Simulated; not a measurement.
# In3PbS4: one candidate structure, part 2 of 3

Where does In3PbS4 go from the start given, VCu3S4 type (P-43m, No. 215)?

DFT PBE, scalar-relativistic, plane waves, PAW.

## (3) A loose first relaxation

input.yaml reads:

```yaml
crystal:
  lattice:
    - [5.9973201117, 0.0, 0.0]
    - [0.0, 5.9973201117, 0.0]
    - [0.0, 0.0, 5.9973201117]
  atoms:
    - { symbol: In, position: [0.5, 0.0, 0.0] }
    - { symbol: In, position: [0.0, 0.5, 0.0] }
    - { symbol: In, position: [0.0, 0.0, 0.5] }
    - { symbol: Pb, position: [0.0, 0.0, 0.0] }
    - { symbol: S, position: [0.235, 0.235, 0.235] }
    - { symbol: S, position: [0.235, 0.765, 0.765] }
    - { symbol: S, position: [0.765, 0.765, 0.235] }
    - { symbol: S, position: [0.765, 0.235, 0.765] }
basis:
  ecutwfc: 420
kpoints:
  mp_grid: { grid: [4, 4, 4] }
hamiltonian:
  xc: pbe
scf:
  occupations: { method: gaussian, width: 0.1 }
  lower_state_search: "off"
output:
  forces: true
  stress: true
  eigenvalues: true
relax:
  adjacent_minimum: "off"
  f_tol: 0.04
  max_steps: 70
  cell: { stress_tol: 0.4 }
```

The run is started by

```
dft run input.yaml --threads 1 --pin off --max-ram 2560MiB --backend cpu --events-out ev --progress --plain --runs-dir out
```

The program printed:

```text
Warning: RAYON_NUM_THREADS=1 ignored (pool sized by the plan → 1); use --threads N
Engine: dft, x86_64-unknown-linux-gnu
Pseudopotentials: kind: paw
Pseudopotential: In, paw, valence charge 13, recommended cutoff 420 eV (normal), In.paw
Pseudopotential: Pb, paw, valence charge 14, recommended cutoff 420 eV (normal), Pb.paw
Pseudopotential: S, paw, valence charge 6, recommended cutoff 420 eV (normal), S.paw
Functional definition: PBE
  parameter kappa = 0.804
  parameter beta = 0.06672455060314922
  exchange = pbe_x(kappa = kappa, mu = beta*pi^2/3)
  correlation = pbe_c(beta = beta)
Crystal: 8 atoms, lattice volume = 215.711 Å³
Basis set: ecut = 420 eV, 4169 PW (Γ), exchange–correlation on 90×90×90 points (8 copies of the dense FFT grid, shifted against one another)
Bands: 47, of which v1, the nominal top of the filled ones, is band 39 counted from 1 (38 counted from 0)
Symmetry: 24 space group operations
Space group: P-43m (ITA 215), of the structure as read, at distance tolerance 6.0e-5 Å
k-points: 10 of 64 (time reversal used)
Non-local potential: In, projectors of the file, l = 0: 2, l = 1: 2, l = 2: 2, l = 3: 2
Non-local potential: Pb, projectors of the file, l = 0: 2, l = 1: 2, l = 2: 2, l = 3: 2
Non-local potential: S, projectors of the file, l = 0: 2, l = 1: 2, l = 2: 2
PAW form: soft (Blöchl's): semilocal exchange-correlation on the pseudo side does not see the compensation charge
PAW one-centre angular grid: In, 590 points (default); XC on 64 Gauss nodes
PAW one-centre angular grid: Pb, 590 points (default); XC on 64 Gauss nodes
PAW one-centre angular grid: S, 110 points (default); XC on 64 Gauss nodes
Initial density: superposition of atomic densities (neutral atoms: chi_scale 0, normalization atom), corrected by the library's trained network
Initial wavefunctions: pseudopotential atomic-orbital guess
Functional: x = pbe(κ = 0.804, μ = 0.2195149727645171), c = pbe(β = 0.06672455060314922)
SCF iter   1: F=—  HF=-32303.918809 eV  |F-HF|=—  |Δ(HF+E_count)|=         —  Δρ=5.03e-3  dr2=5.07e-2  ethr=1.77e-3  ⟨swp⟩=8.2  Hψ=2221  notcnv=0  defer=1
preconditioner: auto → LDOS  [insulator: Δε(μ)=0.204 eV  Ē_g=13.895 eV  σ=0.100 eV  W_gap=0.62  n_scr=32 (ndim 8)  ℏωp=22.2 eV  f_vac=0.153  D(μ)=2.05/eV (n_scr^D=6)  ε∞_Penn≈3.5  β→1.0]
SCF iter   2: F=—  HF=-32303.909257 eV  |F-HF|=—  |Δ(HF+E_count)|=   9.55e-3  Δρ=2.35e-3  dr2=1.23e-2  ethr=6.58e-5  ⟨swp⟩=2.2  Hψ=992  notcnv=0  defer=22
SCF iter   3: F=—  HF=-32303.904489 eV  |F-HF|=—  |Δ(HF+E_count)|=   4.77e-3  Δρ=6.02e-4  dr2=7.49e-4  ethr=1.59e-5  ⟨swp⟩=2.0  Hψ=834  notcnv=0  defer=22
SCF iter   4: F=—  HF=-32303.904169 eV  |F-HF|=—  |Δ(HF+E_count)|=   3.20e-4  Δρ=6.85e-5  dr2=9.12e-6  ethr=9.73e-7  ⟨swp⟩=2.0  Hψ=833  notcnv=0  defer=22
SCF iter   5: F=—  HF=-32303.903957 eV  |F-HF|=—  |Δ(HF+E_count)|=   2.12e-4  Δρ=2.28e-5  dr2=1.55e-6  ethr=1.18e-8  ⟨swp⟩=2.1  Hψ=840  notcnv=0  defer=22
SCF iter   6: F=—  HF=-32303.903957 eV  |F-HF|=—  |Δ(HF+E_count)|=   3.56e-7  Δρ=7.56e-6  dr2=2.09e-7  ethr=2.01e-9  ⟨swp⟩=2.0  Hψ=836  notcnv=0  defer=22
SCF iter   7: F=-32303.903957 eV  HF=-32303.903957 eV  |F-HF|=3.80e-9  |Δ(HF+E_count)|=   1.28e-8  Δρ=2.44e-6  dr2=9.45e-9  ethr=1.30e-10  ⟨swp⟩=11.9  Hψ=2341  notcnv=0
SCF 1 converged in 7 iterations: F = -32303.903957 eV  dr2 = 9.45e-9
relax step   1: F+E_penalty+E_count = -32303.90395701 eV  Δ(F+E_penalty+E_count) = +0.000e0 eV  max|allowed force component| = 2.576e0 eV/Å  Δτ_max = 0.0000 Å  P = +22.444 GPa  Ω = 215.711 Å³  (7 SCF iters, dr2 threshold 1.00e-7 eV, accepted)
Crystal: 8 atoms, lattice volume = 248.786 Å³
Basis set: ecut = 420 eV, 4945 PW (Γ), exchange–correlation on 90×90×90 points (8 copies of the dense FFT grid, shifted against one another)
Initial density: handed on by an earlier stage of this run
Initial wavefunctions: those handed on with the density
iter 1 solved again at ethr=2.18e-4 eV; its pass at ethr=3.10e-3 eV (dr2=1.68e-1 eV) is discarded
SCF iter   1: F=—  HF=-32308.128927 eV  |F-HF|=—  |Δ(HF+E_count)|=         —  Δρ=6.21e-3  dr2=1.68e-1  ethr=2.18e-4  ⟨swp⟩=1.0  Hψ=2766  notcnv=0
preconditioner: auto → LDOS  [insulator: Δε(μ)=0.164 eV  Ē_g=13.064 eV  σ=0.100 eV  W_gap=0.70  n_scr=56 (ndim 8)  ℏωp=20.7 eV  f_vac=0.174  D(μ)=2.23/eV (n_scr^D=6)  ε∞_Penn≈3.5  β→1.0]
SCF iter   2: F=—  HF=-32308.115651 eV  |F-HF|=—  |Δ(HF+E_count)|=   1.33e-2  Δρ=3.19e-3  dr2=1.11e-1  ethr=2.18e-4  ⟨swp⟩=3.0  Hψ=788  notcnv=0
SCF iter   3: F=—  HF=-32308.088500 eV  |F-HF|=—  |Δ(HF+E_count)|=   2.72e-2  Δρ=1.53e-3  dr2=1.73e-2  ethr=1.44e-4  ⟨swp⟩=2.6  Hψ=721  notcnv=0  defer=1
SCF iter   4: F=—  HF=-32308.084174 eV  |F-HF|=—  |Δ(HF+E_count)|=   4.33e-3  Δρ=3.04e-4  dr2=4.94e-4  ethr=2.25e-5  ⟨swp⟩=2.0  Hψ=622  notcnv=0  defer=1
SCF iter   5: F=—  HF=-32308.083757 eV  |F-HF|=—  |Δ(HF+E_count)|=   4.18e-4  Δρ=7.84e-5  dr2=1.43e-5  ethr=6.42e-7  ⟨swp⟩=2.1  Hψ=703  notcnv=0  defer=1
SCF iter   6: F=-32308.083756 eV  HF=-32308.083756 eV  |F-HF|=3.79e-8  |Δ(HF+E_count)|=   1.11e-6  Δρ=1.37e-5  dr2=5.92e-7  ethr=1.04e-9  ⟨swp⟩=6.8  Hψ=2529  notcnv=0
SCF 2 converged in 6 iterations: F = -32308.083756 eV  dr2 = 5.92e-7
relax step   2: F+E_penalty+E_count = -32308.08375575 eV  Δ(F+E_penalty+E_count) = -4.180e0 eV  max|allowed force component| = 2.242e-1 eV/Å  Δτ_max = 0.1782 Å  P = +5.082 GPa  Ω = 248.786 Å³  energy of the carried Pulay correction = -6.024e-3 eV  (6 SCF iters, dr2 threshold 8.00e-7 eV, accepted)
Crystal: 8 atoms, lattice volume = 285.089 Å³
Basis set: ecut = 420 eV, 5497 PW (Γ), exchange–correlation on 90×90×90 points (8 copies of the dense FFT grid, shifted against one another)
iter 1 solved again at ethr=1.31e-4 eV; its pass at ethr=3.10e-3 eV (dr2=1.01e-1 eV) is discarded
SCF iter   1: F=—  HF=-32308.657810 eV  |F-HF|=—  |Δ(HF+E_count)|=         —  Δρ=5.22e-3  dr2=1.05e-1  ethr=1.31e-4  ⟨swp⟩=1.3  Hψ=2620  notcnv=0
preconditioner: auto → LDOS  [insulator: Δε(μ)=0.216 eV  Ē_g=12.884 eV  σ=0.100 eV  W_gap=0.74  n_scr=56 (ndim 8)  ℏωp=19.3 eV  f_vac=0.233  D(μ)=1.84/eV (n_scr^D=6)  ε∞_Penn≈3.2  β→1.0]
SCF iter   2: F=—  HF=-32308.642640 eV  |F-HF|=—  |Δ(HF+E_count)|=   1.52e-2  Δρ=3.46e-3  dr2=4.66e-2  ethr=1.31e-4  ⟨swp⟩=2.9  Hψ=968  notcnv=0
SCF iter   3: F=—  HF=-32308.623492 eV  |F-HF|=—  |Δ(HF+E_count)|=   1.91e-2  Δρ=4.57e-4  dr2=6.06e-4  ethr=6.05e-5  ⟨swp⟩=2.0  Hψ=913  notcnv=0
SCF iter   4: F=—  HF=-32308.623557 eV  |F-HF|=—  |Δ(HF+E_count)|=   6.52e-5  Δρ=9.86e-5  dr2=2.47e-5  ethr=7.87e-7  ⟨swp⟩=2.0  Hψ=881  notcnv=0
SCF iter   5: F=—  HF=-32308.623571 eV  |F-HF|=—  |Δ(HF+E_count)|=   1.35e-5  Δρ=1.63e-5  dr2=1.14e-6  ethr=3.20e-8  ⟨swp⟩=2.0  Hψ=838  notcnv=0
SCF iter   6: F=-32308.623571 eV  HF=-32308.623571 eV  |F-HF|=2.43e-7  |Δ(HF+E_count)|=   4.58e-7  Δρ=6.45e-6  dr2=3.07e-7  ethr=1.04e-9  ⟨swp⟩=9.0  Hψ=1971  notcnv=0
SCF 3 converged in 6 iterations: F = -32308.623571 eV  dr2 = 3.07e-7
relax step   3: F+E_penalty+E_count = -32308.62357086 eV  Δ(F+E_penalty+E_count) = -5.398e-1 eV  max|allowed force component| = 1.665e-1 eV/Å  Δτ_max = 0.1203 Å  P = +1.520 GPa  Ω = 285.089 Å³  energy of the carried Pulay correction = -1.173e-2 eV  (6 SCF iters, dr2 threshold 8.00e-7 eV, accepted)
Crystal: 8 atoms, lattice volume = 296.062 Å³
Basis set: ecut = 420 eV, 5743 PW (Γ), exchange–correlation on 90×90×90 points (8 copies of the dense FFT grid, shifted against one another)
iter 1 solved again at ethr=6.13e-6 eV; its pass at ethr=3.10e-3 eV (dr2=4.72e-3 eV) is discarded
SCF iter   1: F=—  HF=-32308.677878 eV  |F-HF|=—  |Δ(HF+E_count)|=         —  Δρ=9.26e-4  dr2=4.20e-3  ethr=6.13e-6  ⟨swp⟩=3.3  Hψ=2684  notcnv=0
preconditioner: auto → LDOS  [insulator: Δε(μ)=0.204 eV  Ē_g=12.811 eV  σ=0.100 eV  W_gap=0.72  n_scr=56 (ndim 8)  ℏωp=18.9 eV  f_vac=0.237  D(μ)=2.04/eV (n_scr^D=6)  ε∞_Penn≈3.2  β→1.0]
SCF iter   2: F=—  HF=-32308.677824 eV  |F-HF|=—  |Δ(HF+E_count)|=   5.44e-5  Δρ=7.31e-4  dr2=2.81e-3  ethr=5.46e-6  ⟨swp⟩=2.0  Hψ=860  notcnv=0
SCF iter   3: F=—  HF=-32308.676896 eV  |F-HF|=—  |Δ(HF+E_count)|=   9.28e-4  Δρ=1.34e-4  dr2=1.72e-4  ethr=3.65e-6  ⟨swp⟩=3.0  Hψ=901  notcnv=0
SCF iter   4: F=—  HF=-32308.676880 eV  |F-HF|=—  |Δ(HF+E_count)|=   1.57e-5  Δρ=4.31e-5  dr2=1.18e-5  ethr=2.23e-7  ⟨swp⟩=2.0  Hψ=614  notcnv=0
SCF iter   5: F=-32308.676879 eV  HF=-32308.676879 eV  |F-HF|=1.54e-7  |Δ(HF+E_count)|=   1.18e-6  Δρ=1.13e-5  dr2=3.59e-7  ethr=1.04e-9  ⟨swp⟩=5.3  Hψ=2286  notcnv=0
SCF 4 converged in 5 iterations: F = -32308.676879 eV  dr2 = 3.59e-7
relax step   4: F+E_penalty+E_count = -32308.67687908 eV  Δ(F+E_penalty+E_count) = -5.331e-2 eV  max|allowed force component| = 4.659e-2 eV/Å  Δτ_max = 0.0092 Å  P = +0.330 GPa  Ω = 296.062 Å³  energy of the carried Pulay correction = -1.330e-2 eV  (5 SCF iters, dr2 threshold 8.00e-7 eV, accepted)
Crystal: 8 atoms, lattice volume = 298.565 Å³
iter 1 solved again at ethr=4.36e-7 eV; its pass at ethr=3.10e-3 eV (dr2=3.36e-4 eV) is discarded
SCF iter   1: F=—  HF=-32308.679598 eV  |F-HF|=—  |Δ(HF+E_count)|=         —  Δρ=1.85e-4  dr2=2.24e-4  ethr=4.36e-7  ⟨swp⟩=3.4  Hψ=2312  notcnv=0
preconditioner: auto → LDOS  [insulator: Δε(μ)=0.200 eV  Ē_g=12.793 eV  σ=0.100 eV  W_gap=0.72  n_scr=56 (ndim 8)  ℏωp=18.9 eV  f_vac=0.236  D(μ)=2.09/eV (n_scr^D=6)  ε∞_Penn≈3.2  β→1.0]
SCF iter   2: F=—  HF=-32308.679612 eV  |F-HF|=—  |Δ(HF+E_count)|=   1.34e-5  Δρ=1.52e-4  dr2=1.92e-4  ethr=2.91e-7  ⟨swp⟩=2.0  Hψ=810  notcnv=0
SCF iter   3: F=—  HF=-32308.679551 eV  |F-HF|=—  |Δ(HF+E_count)|=   6.04e-5  Δρ=4.03e-5  dr2=1.47e-5  ethr=2.50e-7  ⟨swp⟩=2.0  Hψ=612  notcnv=0
SCF iter   4: F=—  HF=-32308.679572 eV  |F-HF|=—  |Δ(HF+E_count)|=   2.09e-5  Δρ=8.69e-6  dr2=3.72e-7  ethr=1.90e-8  ⟨swp⟩=2.0  Hψ=597  notcnv=0
SCF iter   5: F=-32308.679572 eV  HF=-32308.679572 eV  |F-HF|=5.57e-9  |Δ(HF+E_count)|=   5.14e-8  Δρ=2.67e-6  dr2=1.64e-8  ethr=1.76e-10  ⟨swp⟩=6.8  Hψ=2012  notcnv=0
SCF 5 converged in 5 iterations: F = -32308.679572 eV  dr2 = 1.64e-8
relax step   5: F+E_penalty+E_count = -32308.67957248 eV  Δ(F+E_penalty+E_count) = -2.693e-3 eV  max|allowed force component| = 2.510e-3 eV/Å  Δτ_max = 0.0018 Å  P = +0.017 GPa  Ω = 298.565 Å³  energy of the carried Pulay correction = -1.364e-2 eV  (5 SCF iters, dr2 threshold 1.36e-7 eV, accepted)
Initial wavefunctions: pseudopotential atomic-orbital guess (no wavefunctions were taken with the density)
iter 1 solved again at ethr=1.82e-7 eV; its pass at ethr=3.10e-3 eV (dr2=1.40e-4 eV) is discarded
SCF iter   1: F=—  HF=-32308.704926 eV  |F-HF|=—  |Δ(HF+E_count)|=         —  Δρ=2.36e-4  dr2=3.06e-5  ethr=1.82e-7  ⟨swp⟩=3.3  Hψ=3389  notcnv=0
preconditioner: auto → LDOS  [insulator: Δε(μ)=0.200 eV  Ē_g=12.795 eV  σ=0.100 eV  W_gap=0.72  n_scr=56 (ndim 8)  ℏωp=18.9 eV  f_vac=0.235  D(μ)=2.09/eV (n_scr^D=6)  ε∞_Penn≈3.2  β→1.0]
SCF iter   2: F=—  HF=-32308.705323 eV  |F-HF|=—  |Δ(HF+E_count)|=   3.96e-4  Δρ=8.43e-5  dr2=1.80e-5  ethr=3.98e-8  ⟨swp⟩=2.0  Hψ=857  notcnv=0
SCF iter   3: F=—  HF=-32308.705319 eV  |F-HF|=—  |Δ(HF+E_count)|=   4.00e-6  Δρ=2.18e-5  dr2=1.32e-6  ethr=2.34e-8  ⟨swp⟩=2.0  Hψ=857  notcnv=0
SCF iter   4: F=—  HF=-32308.705271 eV  |F-HF|=—  |Δ(HF+E_count)|=   4.76e-5  Δρ=6.64e-6  dr2=2.44e-7  ethr=1.71e-9  ⟨swp⟩=2.4  Hψ=853  notcnv=0
SCF iter   5: F=-32308.705271 eV  HF=-32308.705271 eV  |F-HF|=1.57e-9  |Δ(HF+E_count)|=   4.48e-8  Δρ=9.96e-7  dr2=2.22e-9  ethr=6.65e-12  ⟨swp⟩=5.4  Hψ=2489  notcnv=0
SCF 6 converged in 5 iterations: F = -32308.705271 eV  dr2 = 2.22e-9
relax step   6: F+E_penalty+E_count = -32308.70527088 eV  Δ(F+E_penalty+E_count) = -2.570e-2 eV  max|allowed force component| = 2.062e-3 eV/Å  Δτ_max = 0.0000 Å  P = +0.187 GPa  Ω = 298.565 Å³  stress off target by 1.87e-1 GPa  SCF on the basis re-selected at this cell (its energy is not comparable with the rows above)  (5 SCF iters)
basis re-selected at this cell: Δ(F+E_penalty+E_count) = -2.570e-2 eV, ΔP = +0.170 GPa vs the last step (what re-selecting the basis moved, of the pressure what is left beyond the Pulay correction that the steps carried, after the strain that the cell walked since its last selection, with what the two solves' SCF thresholds leave and, on support functions, any second-order correction that the steps lacked; it is no measure of the basis error at this ecutwfc). This SCF's stress stands 1.87e-1 GPa from its target on what of the cell is left free (relax.cell.stress_tol is 4.00e-1 GPa) and its largest allowed force component is 2.06e-3 eV/Å (relax.f_tol is 4.00e-2 eV/Å): within both
SCF converged after 5 iterations
Free energy (F): -32308.705271 eV
Harris-Foulkes:  -32308.705271 eV  (|F-HF|=1.57e-9)
Internal energy: -32308.694832 eV  (E = F + TS)
E sigma→0 (E₀):  -32308.700052 eV
Entropy (-TS):   -0.010438 eV (-1.305 meV/atom)
Fermi energy:    3.806209 eV
--- Per-component energies (eV) ---
  E_band       = -514.376448
  E_kinetic    = 1428.605619
  E_local      = -7983.377036  (includes V_loc(G=0)·N_el)
  E_nonlocal   = 1565.236224
  E_hartree    = 3248.689130
  E_xc         = -1251.958047
  E_vxc        = -774.260671  (∫ρ·V_xc dr)
  E_paw        = -25261.171926  (= ΣΔE_a)
  E_vpaw       = -1247.956877  (= ΣTr[D̂ρ^β])
  E_aug_tail   = 0.000133  (compensation charges beyond the density's cutoff)
  E_ewald      = -4054.718929
  E_smearing   = -0.010438  (= −TS)
  E_closure    = 0.000000  (closes the sum)
  Σ components = -32308.705271   (vs F -32308.705271, Δ=0.00e0)
--- Forces (eV/Å), atoms counted from 1 ---
  atom   1  In    -0.00000000     0.00000000    -0.00000000
  atom   2  In    -0.00000000     0.00000000    -0.00000000
  atom   3  In    -0.00000000     0.00000000    -0.00000000
  atom   4  Pb     0.00000000    -0.00000000     0.00000000
  atom   5  S      0.00206182     0.00206182     0.00206182
  atom   6  S      0.00206182    -0.00206182    -0.00206182
  atom   7  S     -0.00206182    -0.00206182     0.00206182
  atom   8  S     -0.00206182     0.00206182    -0.00206182
  max |Σ_I F_I| component: 4.51e-17 eV/Å
--- Stress (GPa, compression-positive) ---
        0.186608      -0.000000      -0.000000
       -0.000000       0.186608       0.000000
        0.000000       0.000000       0.186608
  P = ⅓ Tr σ = 0.1866 GPa (1.866 kbar)
--- Band table (eV; the first three rows and the last of 10) ---
  k-point 0: bands = ["-13.2091", "-13.2091", "-13.2091", "-13.1978", "-13.1978", "-10.9354", "-10.9354", "-10.9354", "-10.9295", "-10.8432", "-10.8432", "-10.8432", "-10.8351", "-10.8351", "-10.8311", "-10.8311", "-10.8311", "-10.8039", "-10.8039", "-10.7914", "-9.2641", "-8.3255", "-8.3255", "-8.3255", "-4.3374", "-1.9109", "-1.9109", "0.0925", "0.0925", "0.0925", "0.7278", "0.7278", "0.7278", "0.8310", "1.6799", "1.6799", "1.6799", "3.0633", "4.3444", "4.3444", "4.9654", "4.9654", "4.9654", "6.6636", "6.6636", "6.6636", "9.3230"]
  k-point 1: bands = ["-13.2091", "-13.2080", "-13.2080", "-13.1978", "-13.1919", "-10.9347", "-10.9347", "-10.9305", "-10.9208", "-10.8496", "-10.8496", "-10.8486", "-10.8433", "-10.8375", "-10.8351", "-10.8295", "-10.8295", "-10.8037", "-10.8022", "-10.7929", "-9.2046", "-8.4086", "-8.3198", "-8.3198", "-4.3454", "-1.8884", "-1.8103", "-0.3936", "0.0115", "0.0115", "0.6362", "0.8309", "0.8309", "1.0169", "1.5843", "1.5843", "2.1009", "3.2869", "4.2693", "4.4895", "5.0558", "5.2997", "5.2997", "6.6514", "6.7788", "6.7788", "8.2969"]
  k-point 2: bands = ["-13.2091", "-13.2070", "-13.2070", "-13.1978", "-13.1861", "-10.9339", "-10.9339", "-10.9251", "-10.9057", "-10.8686", "-10.8554", "-10.8554", "-10.8443", "-10.8433", "-10.8351", "-10.8286", "-10.8286", "-10.8036", "-10.7996", "-10.7955", "-9.1304", "-8.5064", "-8.3142", "-8.3142", "-4.3532", "-1.8649", "-1.6667", "-0.7578", "-0.0589", "-0.0589", "0.5479", "0.9529", "0.9529", "1.0286", "1.4614", "1.4614", "2.5933", "3.6310", "4.0299", "4.6335", "5.2442", "5.7355", "5.7355", "6.8478", "7.0038", "7.0867", "7.0867"]
  k-point 9: bands = ["-13.2049", "-13.2049", "-13.2049", "-13.1800", "-13.1800", "-10.9319", "-10.9319", "-10.9319", "-10.9099", "-10.8641", "-10.8641", "-10.8641", "-10.8588", "-10.8588", "-10.8588", "-10.8205", "-10.8205", "-10.7976", "-10.7976", "-10.7976", "-8.8835", "-8.4622", "-8.4622", "-8.4622", "-4.4487", "-1.9128", "-1.9128", "-1.9128", "1.0674", "1.0674", "1.2211", "1.2211", "1.2211", "1.2915", "1.2915", "1.2915", "2.9079", "3.0557", "3.0557", "3.0557", "6.4597", "6.4597", "6.4597", "7.2761", "7.2761", "7.3365", "7.3365"]
--- Relaxed structure (5 steps of the walk, 5 accepted, 1 SCFs on fresh bases) ---
  F+E_penalty+E_count = -32308.70527088 eV   max|allowed force component| = 2.062e-3 eV/Å   (the final SCF, on the basis selected at the relaxed cell)
  cell:  # Å, volume = 298.5646 Å³
    - [6.683635409976599, -2.4716100952969525e-33, -4.493836536903551e-33]
    - [-2.198770019842094e-33, 6.683635409976599, -3.7876622239615634e-33]
    - [-2.439511262890499e-33, -3.3382785702712086e-33, 6.683635409976599]
  atoms:
    - { symbol: In, position: [0.49999999999999994, 3.073278829371835e-19, -5.513823782108302e-19] }
    - { symbol: In, position: [2.711716614151719e-20, 0.49999999999999994, -5.513823782108302e-19] }
    - { symbol: In, position: [2.711716614151701e-20, 3.073278829371844e-19, 0.49999999999999994] }
    - { symbol: Pb, position: [2.711716614151739e-20, 3.0732788293718463e-19, -5.513823782108302e-19] }
    - { symbol: S, position: [0.23986353418263467, 0.23986353418263467, 0.23986353418263467] }
    - { symbol: S, position: [0.23986353418263467, 0.7601364658173652, 0.7601364658173652] }
    - { symbol: S, position: [0.7601364658173652, 0.7601364658173652, 0.23986353418263467] }
    - { symbol: S, position: [0.7601364658173652, 0.23986353418263467, 0.7601364658173652] }
```

Run time: 56 s. Hardware: 1 thread of Intel Xeon Platinum 8259CL at 2.50GHz (Skylake/Cascade Lake), shared host; peak memory 0.56 GiB.

The steps of the relaxation:

| step | E - E(step 1) (eV/cell) | largest force component (eV/Å) | pressure (GPa) | volume (Å³) |
| --- | --- | --- | --- | --- |
| 1 | 0.0000 | 2.5756 | 22.44 | 215.71 |
| 2 | -4.1798 | 0.2242 | 5.08 | 248.79 |
| 3 | -4.7196 | 0.1665 | 1.52 | 285.09 |
| 4 | -4.7729 | 0.0466 | 0.33 | 296.06 |
| 5 | -4.7756 | 0.0025 | 0.02 | 298.56 |
| 6 | -4.8013 | 0.0021 | 0.19 | 298.56 |

Step 1 is the start. Step 6 repeats the geometry before it on a plane-wave basis chosen anew for that cell, so its energy need not be comparable with the rows above.

|  | before | after | change |
| --- | --- | --- | --- |
| a (Å) | 5.997 | 6.684 | +11.4 % |
| b (Å) | 5.997 | 6.684 | +11.4 % |
| c (Å) | 5.997 | 6.684 | +11.4 % |
| volume (Å³/atom) | 26.96 | 37.32 | +38.4 % |
| shortest distance (Å) | 2.441 | 2.777 | +13.8 % |
| space group (0.01 Å) | P-43m | P-43m | same |

Forces and stress were held to the start's 24 operations: a distortion of lower symmetry was not tested.

(Continued in part 3 of 3.)
